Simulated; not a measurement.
# CH4AlClSe: rigid scan of one bond length, by script

Aim: a rigid scan of one bond length, for CH4AlClSe, run from a script.

Computed with an electronic-structure code through its Python package. Level of theory: CAM-B3LYP/def2-SVP.

## 1. The structure

Bond lengths: Cl1–C2 1.726 Å, C2–Al3 1.992 Å, Al3–Se4 2.313 Å, C2–H5 1.098 Å, C2–H6 1.126 Å, Al3–H7 1.647 Å, Se4–H8 1.527 Å. Angles: Cl1–C2–Al3 108.4°, Cl1–C2–H5 109.3°, Cl1–C2–H6 110.7°, Al3–C2–H5 109.6°, Al3–C2–H6 109.9°, H5–C2–H6 109.0°, C2–Al3–Se4 122.6°, C2–Al3–H7 117.9°, Se4–Al3–H7 119.5°, Al3–Se4–H8 91.7°.

No structure file is read: the coordinates are typed or built in the script.

## 2. The code

scan_ch4alclse.py reads:

```python
"""Potential curve of CH4AlClSe along one bond."""

import dft as az
import numpy as np

mol = (
    az.Crystal.molecule()
    .atom("Cl", (-1.4834, 1.3357, 0.849))
    .atom("C", (0.1984, 1.1935, 0.4883))
    .atom("Al", (0.4705, -0.4549, -0.5963))
    .atom("Se", (-1.2745, -1.845, -1.208))
    .atom("H", (0.7662, 1.1164, 1.4252))
    .atom("H", (0.5592, 2.0923, -0.0851))
    .atom("H", (2.0117, -0.8543, -1.019))
    .atom("H", (-1.1559, -2.6408, 0.0901))
)

symbols = [site.symbol for site in mol.cartesian_sites]
start = np.array([site.position_ang for site in mol.cartesian_sites])
axis = (start[0] - start[1]) / np.linalg.norm(start[0] - start[1])
moving = [0]
lengths, energies = [1.519, 1.588, 1.657, 1.726, 1.795, 1.864, 1.933, 2.037], []
for length in lengths:
    xyz = start.copy()
    xyz[moving] += (length - np.linalg.norm(start[0] - start[1])) * axis
    point = az.Crystal.molecule()
    for symbol, place in zip(symbols, xyz):
        point = point.atom(symbol, place.tolist())
    model = point.calculation()
    model = model.basis(gaussian="def2-SVP").functional("CAM-B3LYP")
    data = model.run(threads=1).report
    energies.append(data["free_energy_ev"])
    print(f"r = {length:6.3f} A  E = {energies[-1]:.5f} eV  <S^2> = {abs(data['mean_field']['state']['spin_squared']):.3f}")

# quartic fit about the minimum
fit = np.polynomial.Polynomial.fit(lengths, np.array(energies) - min(energies), 4).convert()
roots = [r.real for r in fit.deriv().roots() if abs(r.imag) < 1e-9 and fit.deriv(2)(r.real) > 0]
r_e = min(roots, key=lambda r: abs(r - lengths[int(np.argmin(energies))]))
print(f"minimum of the fit at {r_e:.4f} A, force constant {fit.deriv(2)(r_e):.2f} eV/A^2")
```

## 3. The calls as engine input

The engine receives this input (first run):

```yaml
crystal:
  periodic: [false, false, false]
  atoms:
    - { symbol: Cl, position_ang: [-1.2817753158415948, 1.3186521761878196, 0.805757032003843] }
    - { symbol: C, position_ang: [0.1984, 1.1935, 0.4883] }
    - { symbol: Al, position_ang: [0.4705, -0.4549, -0.5963] }
    - { symbol: Se, position_ang: [-1.2745, -1.845, -1.208] }
    - { symbol: H, position_ang: [0.7662, 1.1164, 1.4252] }
    - { symbol: H, position_ang: [0.5592, 2.0923, -0.0851] }
    - { symbol: H, position_ang: [2.0117, -0.8543, -1.019] }
    - { symbol: H, position_ang: [-1.1559, -2.6408, 0.0901] }
basis:
  gaussian:
    orbitals: def2-SVP
hamiltonian:
  xc: cam_b3lyp
```

## 4. Running it

Started as:

```console
$ python scan_ch4alclse.py
```

Output:

```text
r =  1.519 A  E = -85558.82977 eV  <S^2> = 0.000
r =  1.588 A  E = -85559.49938 eV  <S^2> = 0.000
r =  1.657 A  E = -85559.89888 eV  <S^2> = 0.000
r =  1.726 A  E = -85560.10138 eV  <S^2> = 0.000
r =  1.795 A  E = -85560.16087 eV  <S^2> = 0.000
r =  1.864 A  E = -85560.11749 eV  <S^2> = 0.000
r =  1.933 A  E = -85560.00116 eV  <S^2> = 0.000
r =  2.037 A  E = -85559.73567 eV  <S^2> = 0.000
minimum of the fit at 1.7957 A, force constant 21.06 eV/A^2
```

Wall time 30 s (1 thread of Arm Neoverse V2, shared host); peak memory 0.33 GiB.

## 5. Inputs of later runs

The engine's inputs for some of the other runs:

Run 2, against run 1:

```diff
@@ -4 +4 @@
-    - { symbol: Cl, position_ang: [-1.2817753158415948, 1.3186521761878196, 0.805757032003843] }
+    - { symbol: Cl, position_ang: [-1.3490117192603375, 1.3243371664162327, 0.820177397512905] }
```

Run 3, against run 1:

```diff
@@ -4 +4 @@
-    - { symbol: Cl, position_ang: [-1.2817753158415948, 1.3186521761878196, 0.805757032003843] }
+    - { symbol: Cl, position_ang: [-1.41624812267908, 1.3300221566446457, 0.834597763021967] }
```

Run 4, against run 1:

```diff
@@ -4 +4 @@
-    - { symbol: Cl, position_ang: [-1.2817753158415948, 1.3186521761878196, 0.805757032003843] }
+    - { symbol: Cl, position_ang: [-1.4834845260978227, 1.335707146873059, 0.849018128531029] }
```

## 6. What each run gave

One row for each of the 8 runs:

| run | distance (Å) | energy from run 5 (eV) | SCF cycles | CPU time (s) |
| --- | --- | --- | --- | --- |
| 1 | 1.52 | 1.3311 | 17 | 3.7 |
| 2 | 1.59 | 0.6615 | 17 | 3.7 |
| 3 | 1.66 | 0.2620 | 17 | 3.7 |
| 4 | 1.73 | 0.0595 | 17 | 3.7 |
| 5 | 1.79 | 0.0000 | 17 | 3.7 |
| 6 | 1.86 | 0.0434 | 17 | 3.7 |
| 7 | 1.93 | 0.1597 | 17 | 3.7 |
| 8 | 2.04 | 0.4252 | 17 | 3.6 |

## 7. Outcome

```
                        quantity     value
bond length at the fit's minimum  1.7957 Å
                   runs compared         8
                 range of energy  1.331 eV
      lowest point, distance (Å)      1.79
```

In words: The curve has its lowest point inside the range, at 1.79. The ends stand 1.33 and 0.425 eV above it. The distance scanned is the script's pair 1, 0. Notes:
- The rest of the molecule is held rigid at a force-field or estimated start geometry, and the basis set is modest; single-reference methods fail as a bond breaks.
- The orbitals are restricted, so S² is zero by construction.
